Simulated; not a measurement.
**Zn2As3: a trial structure relaxed**

Where does Zn2As3 go from the start given, tetradymite type (R-3m, No. 166)?

Method: DFT PBE, scalar-relativistic, plane waves, PAW.

## Step 1: The structure to begin with

Symmetry: R-3m, No. 166, trigonal system. Conventional cell: a = 3.577 Å, b = 3.577 Å, c = 24.869 Å, α = 90.00°, β = 90.00°, γ = 120.00°. Around Zn (site symmetry 3m) lie 6 As at 2.51 to 2.65 Å. Around As (site symmetry -3m) lie 6 Zn at 2.65 Å. Around As (site symmetry 3m) lie 3 Zn at 2.51 Å.

As a file:

```cif
data_structure
_symmetry_space_group_name_H-M 'P 1'
_symmetry_Int_Tables_number 1
_cell_length_a 8.5430
_cell_length_b 8.5430
_cell_length_c 8.5430
_cell_angle_alpha 24.166
_cell_angle_beta 24.166
_cell_angle_gamma 24.166
_cell_volume 91.83
loop_
_atom_site_label
_atom_site_type_symbol
_atom_site_fract_x
_atom_site_fract_y
_atom_site_fract_z
_atom_site_occupancy
Zn1 Zn 0.40000 0.40000 0.40000 1
Zn2 Zn 0.60000 0.60000 0.60000 1
As1 As 0.00000 0.00000 0.00000 1
As2 As 0.20950 0.20950 0.20950 1
As3 As 0.79050 0.79050 0.79050 1
```

## Step 2: A first look at the start

The input, input.yaml:

```yaml
crystal:
  lattice:
    - [1.788293071, 1.0324714859, 8.2896455057]
    - [-1.788293071, 1.0324714859, 8.2896455057]
    - [0.0, -2.0649429718, 8.2896455057]
  atoms:
    - { symbol: Zn, position: [0.4, 0.4, 0.4] }
    - { symbol: Zn, position: [0.6, 0.6, 0.6] }
    - { symbol: As, position: [0.0, 0.0, 0.0] }
    - { symbol: As, position: [0.2095, 0.2095, 0.2095] }
    - { symbol: As, position: [0.7905, 0.7905, 0.7905] }
basis:
  ecutwfc: 420
kpoints:
  mp_grid: { grid: [6, 6, 6] }
hamiltonian:
  xc: pbe
scf:
  occupations: { method: gaussian, width: 0.1 }
  lower_state_search: "off"
output:
  forces: true
  stress: true
  eigenvalues: true
```

Command:

```console
$ dft run input.yaml --threads 1 --pin off --max-ram 2560MiB --backend cpu --events-out ev --progress --plain --runs-dir out
```

The program printed (excerpt; [...] marks lines left out):

```text
Warning: RAYON_NUM_THREADS=1 ignored (pool sized by the plan → 1); use --threads N
[...]
Pseudopotentials: kind: paw
Pseudopotential: Zn, paw, valence charge 12, recommended cutoff 420 eV (normal), Zn.paw
Pseudopotential: As, paw, valence charge 15, recommended cutoff 420 eV (normal), As.paw
Functional definition: PBE
[...]
Crystal: 5 atoms, lattice volume = 91.834 Å³
Basis set: ecut = 420 eV, 1785 PW (Γ), FFT grids on a1−a3, a2−a3, a3, exchange–correlation on 48×48×120 points (8 copies of the dense FFT grid, shifted against one another)
Bands: 42, of which v1, the nominal top of the filled ones, is band 35 counted from 1 (34 counted from 0)
Symmetry: 12 space group operations
[...]
SCF converged after 9 iterations
Free energy (F): -21205.305730 eV
[...]
E sigma→0 (E₀):  -21205.293940 eV
Entropy (-TS):   -0.023581 eV (-4.716 meV/atom)
Fermi energy:    10.723812 eV
[...]
--- Forces (eV/Å), atoms counted from 1 ---
  atom   1  Zn    -0.00000000    -0.00000000    -0.49521351
  atom   2  Zn     0.00000000     0.00000000     0.49521351
  atom   3  As     0.00000000     0.00000000     0.00000000
  atom   4  As    -0.00000000     0.00000000    -1.24488051
  atom   5  As     0.00000000     0.00000000     1.24488051
[...]
--- Stress (GPa, compression-positive) ---
        5.088589       0.000000      -0.000000
        0.000000       5.088589      -0.000000
       -0.000000      -0.000000      -0.838505
  P = ⅓ Tr σ = 3.1129 GPa (31.129 kbar)
--- Band table (eV; the first three rows and the last of 32) ---
[...]
```

It took 3.8 s on 1 thread of Intel Xeon 6975P-C (Granite Rapids), shared host; peak memory 0.44 GiB.

Read-out: pressure 3.1 GPa, largest force 1.24 eV/Å, gap on this mesh none (metal). Stress or forces are large, so a loose relaxation on a coarse mesh comes first.

[end of part 1 of 3]
